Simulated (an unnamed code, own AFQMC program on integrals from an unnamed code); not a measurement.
# CuH (singlet): quantum Monte Carlo beside coupled cluster at distance Cu1–H2 = 2.736 Å, def2-TZVP, part 2 of 2

unnamed code, Gaussian basis, and an in-house AFQMC program on its integrals; all values are calculated; def2-TZVP, frozen cores.

**13. Phaseless AFQMC, CISD trial on UHF**

It reads the integrals that the CCSD(T) run on this determinant wrote.

Launch:

```
$ afqmc ham --method phaseless --trial cisd --walkers 60 --populations 1 --least-time 40 --time-step 0.005 --steps-per-block 50 --equilibration-blocks 40 --max-blocks 300 --target-error 0.00084 --factor-cut 1e-05 --start spin_pure --seed 2842 --release-times 0.24,0.6,1.2,2,3,4.2 --release-step 0.04 --release-every 4 --taylor-order 6
```

Log:

```text
orbitals 42  electrons 6 6  factors 329 of 521
reference energy -1639.42820051 Eh
CCSD correlation -0.35958281 Eh in 23 cycles, weight of the determinant in the CISD state 0.7332
energy of the start -1639.680212 Eh
 block  time / (1/Eh)  mean weight  energy / Eh
     1     0.250  0.9971  -1639.775432
     2     0.500  0.9958  -1639.768225
     3     0.750  0.9999  -1639.798052
     4     1.000  0.9944  -1639.791999
     5     1.250  0.9987  -1639.794280
     6     1.500  1.0064  -1639.837702
     7     1.750  1.0014  -1639.789554
     8     2.000  0.9958  -1639.779465
     9     2.250  0.9990  -1639.786779
    10     2.500  1.0033  -1639.809462
    17     4.250  1.0040  -1639.806626
    25     6.250  0.9999  -1639.758543
    33     8.250  1.0022  -1639.779203
    41    10.250  0.9998  -1639.780256
    49    12.250  1.0000  -1639.794531
    57    14.250  1.0030  -1639.792830
    65    16.250  0.9985  -1639.806877
    73    18.250  1.0017  -1639.785117
    81    20.250  1.0076  -1639.809351
    89    22.250  0.9990  -1639.829773
    97    24.250  0.9983  -1639.801507
   105    26.250  1.0054  -1639.825266
   113    28.250  1.0033  -1639.786081
   121    30.250  1.0001  -1639.807948
   129    32.250  0.9985  -1639.802085
   137    34.250  1.0037  -1639.830270
   145    36.250  0.9969  -1639.807704
   153    38.250  0.9991  -1639.863542
   161    40.250  0.9957  -1639.859863
   169    42.250  1.0002  -1639.799273
   177    44.250  1.0037  -1639.792045
   185    46.250  1.0043  -1639.782522
   193    48.250  1.0029  -1639.803215
   201    50.250  0.9980  -1639.818963
   209    52.250  1.0015  -1639.805011
   217    54.250  0.9969  -1639.777780
   225    56.250  1.0010  -1639.857247
   233    58.250  1.0003  -1639.831007
   241    60.250  0.9975  -1639.788874
   249    62.250  1.0007  -1639.804392
   257    64.250  0.9995  -1639.786191
   265    66.250  1.0013  -1639.832050
   273    68.250  0.9958  -1639.787276
   281    70.250  0.9989  -1639.819241
   289    72.250  0.9915  -1639.813774
   297    74.250  0.9917  -1639.796201
   305    76.250  1.0024  -1639.801243
   313    78.250  0.9998  -1639.830328
   321    80.250  1.0013  -1639.808592
   329    82.250  0.9907  -1639.830289
   337    84.250  1.0009  -1639.800150
blocks merged  error / Eh  count
     1  0.001415  300
     2  0.001567  150
     4  0.001638  75
     8  0.001944  37
    16  0.001887  18
    32  0.001537  9
released: time / (1/Eh)  energy / Eh  error  mean overlap
  0.24  -1639.804484  0.002051  0.9906
  0.60  -1639.803956  0.002839  0.9818
  1.20  -1639.801630  0.004151  0.9866
  2.00  -1639.805623  0.007094  0.9832
  3.00  -1639.833919  0.016656  0.9103
  4.20  -1639.795105  0.029261  1.0254
energy -1639.807266 +/- 0.001944 Eh
```

Energy -44621.4289 ± 0.0529 eV. Caveats: constraint bias not in the error; error above the target.

**14. Phaseless AFQMC, single-determinant trial on UHF**

It reads the integrals that the CCSD(T) run on this determinant wrote.

Launch:

```
$ afqmc ham --method phaseless --trial hf --walkers 120 --populations 1 --least-time 40 --time-step 0.005 --steps-per-block 20 --equilibration-blocks 160 --max-blocks 600 --target-error 0.00252 --factor-cut 1e-05 --start spin_pure --seed 4452 --taylor-order 6
```

Log:

```text
orbitals 42  electrons 6 6  factors 329 of 521
reference energy -1639.42820051 Eh
CCSD correlation -0.35958281 Eh in 23 cycles, weight of the determinant in the CISD state 0.7332
energy of the start -1639.435214 Eh
 block  time / (1/Eh)  mean weight  energy / Eh
     1     0.100  1.0018  -1639.651826
     2     0.200  1.0029  -1639.692700
     3     0.300  1.0012  -1639.678680
     4     0.400  1.0016  -1639.768181
     5     0.500  1.0018  -1639.802004
     6     0.600  0.9987  -1639.796201
     7     0.700  1.0007  -1639.789114
     8     0.800  0.9981  -1639.762527
     9     0.900  0.9961  -1639.747603
    10     1.000  1.0014  -1639.761960
    17     1.700  1.0035  -1639.762817
    33     3.300  1.0007  -1639.815682
    49     4.900  1.0031  -1639.829033
    65     6.500  1.0002  -1639.826091
    81     8.100  0.9996  -1639.799530
    97     9.700  1.0000  -1639.757915
   113    11.300  0.9971  -1639.765329
   129    12.900  1.0012  -1639.791219
   145    14.500  1.0000  -1639.798770
   161    16.100  1.0032  -1639.766479
   177    17.700  0.9989  -1639.774768
   193    19.300  1.0019  -1639.782346
   209    20.900  0.9961  -1639.762075
   225    22.500  1.0047  -1639.793247
   241    24.100  1.0006  -1639.854618
   257    25.700  0.9995  -1639.724378
   273    27.300  0.9993  -1639.830502
   289    28.900  1.0007  -1639.844287
   305    30.500  0.9995  -1639.801009
   321    32.100  0.9997  -1639.806559
   337    33.700  1.0004  -1639.784902
   353    35.300  0.9945  -1639.760999
   369    36.900  1.0066  -1639.872278
   385    38.500  1.0017  -1639.790675
   401    40.100  0.9960  -1639.818125
   417    41.700  0.9969  -1639.781971
   433    43.300  0.9972  -1639.763210
   449    44.900  0.9978  -1639.792167
   465    46.500  0.9998  -1639.782776
   481    48.100  0.9998  -1639.771195
   497    49.700  1.0011  -1639.797701
   513    51.300  0.9991  -1639.760033
   529    52.900  1.0000  -1639.852777
   545    54.500  1.0025  -1639.810690
   561    56.100  0.9974  -1639.757386
   577    57.700  1.0007  -1639.831718
   593    59.300  0.9989  -1639.799636
   609    60.900  1.0008  -1639.825033
   625    62.500  0.9942  -1639.824980
   641    64.100  0.9985  -1639.791479
   657    65.700  0.9929  -1639.753293
blocks merged  error / Eh  count
     1  0.001769  500
     2  0.002176  250
     4  0.002434  125
     8  0.002446  62
    16  0.002397  31
    32  0.002066  15
energy -1639.807389 +/- 0.002446 Eh
```

Energy -44621.4322 ± 0.0666 eV. Caveats: constraint bias not in the error.

**15. AFQMC on the ladder**

On the RHF determinant, counted from CCSD(T) (a yardstick, not exact):

```csv
level,energy (eV),from CCSD(T) (kcal/mol),statistical error (kcal/mol)
HF,-44610.2567,+255.49,
MP2,-44621.6470,-7.18,
CCSD,-44620.9125,+9.76,
CCSD(T),-44621.3357,0.00,
"Phaseless AFQMC, CISD trial, step 0.005, 60 walkers",-44621.1957,+3.23,0.93
"Phaseless AFQMC, single-determinant trial, step 0.005, 120 walkers",-44621.3136,+0.51,1.49
```

On the UHF determinant, counted from CCSD(T) (a yardstick, not exact):

```csv
level,energy (eV),from CCSD(T) (kcal/mol),statistical error (kcal/mol)
HF,-44611.1140,+234.23,
MP2,-44622.1051,-19.23,
CCSD,-44620.8987,+8.59,
CCSD(T),-44621.2711,0.00,
"Phaseless AFQMC, CISD trial, step 0.005, 60 walkers",-44621.4289,-3.64,1.22
"Phaseless AFQMC, single-determinant trial, step 0.005, 120 walkers",-44621.4322,-3.72,1.53
```

The functionals' totals stand on their own zeros and serve differences with other points: PBE -44647.379 eV; r2SCAN -44653.519 eV; PBE0 -44647.322 eV; B3LYP -44655.588 eV; wB97M-V -44651.233 eV; B2PLYP -44645.719 eV.

**16. Results**

This closing draws on all 2 parts.

```
                                                     quantity                  value
              Phaseless AFQMC, CISD trial on RHF from CCSD(T)  +3.23 ± 0.93 kcal/mol
Phaseless AFQMC, single-determinant trial on RHF from CCSD(T)  +0.51 ± 1.49 kcal/mol
              Phaseless AFQMC, CISD trial on UHF from CCSD(T)  -3.64 ± 1.22 kcal/mol
Phaseless AFQMC, single-determinant trial on UHF from CCSD(T)  -3.72 ± 1.53 kcal/mol
```

On RHF the phaseless walk with the CISD trial lies +3.23 kcal/mol from CCSD(T), 3 times its error bar. On UHF the phaseless walk with the CISD trial lies -3.64 kcal/mol from CCSD(T), within three error bars. Error bars are statistical and leave out the constraint, the time step and what remains of the start.
